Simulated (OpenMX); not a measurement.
Crystal: HfGe.

```
CELL_PARAMETERS angstrom
3.93351 0.00000 0.00000
-1.96675 3.40652 0.00000
0.00000 0.00000 3.50962
ATOMIC_POSITIONS crystal
Hf 0.00000 0.00000 0.50000
Ge 0.33333 0.66667 0.50000
```

The cell was built by a generator and needn't be a form met in nature.

Base run:

```yaml
Program: OpenMX 3.8.5
Functional: PBE
Potentials_or_basis: OpenMX 2013 PBE set, Hf7.0-s3p2d2f1, Ge7.0-s3p2d2, grid cutoff 400 Ry
k_mesh: 7 × 7 × 7
Occupations: fermi-dirac, width 0.05 eV
Spin: no spin polarisation
```

Its results: band gap on the k mesh none (metal or under the smearing width); pressure 39.3 GPa; largest force 0.013 eV/Å.

Task: The run is repeated on the same cell with these changes: dispersion from none to D4. What comes out?

Result: Band gap on the k mesh none (metal or under the smearing width); pressure 37.4 GPa; largest force 0.013 eV/Å.

Dispersion adds attraction, which lowers the pressure at fixed volume and, as a term added to the energy, leaves the levels alone.

Caveats: the pressure on the cell as given is tens of GPa; the basis of atomic orbitals isn't converged, which shifts pressures, moduli and gaps; pairwise dispersion overbinds metals, which lowers pressure and volume (some runs).

Wall time of the runs with 2 atoms in the input: PBE single point, 2.3 min; PBE+D4 single point, 2.3 min. They ran on one thread of Intel Xeon 6975P-C (Granite Rapids). This isn't a like-for-like benchmark. The hosts were shared, so the times are rough.
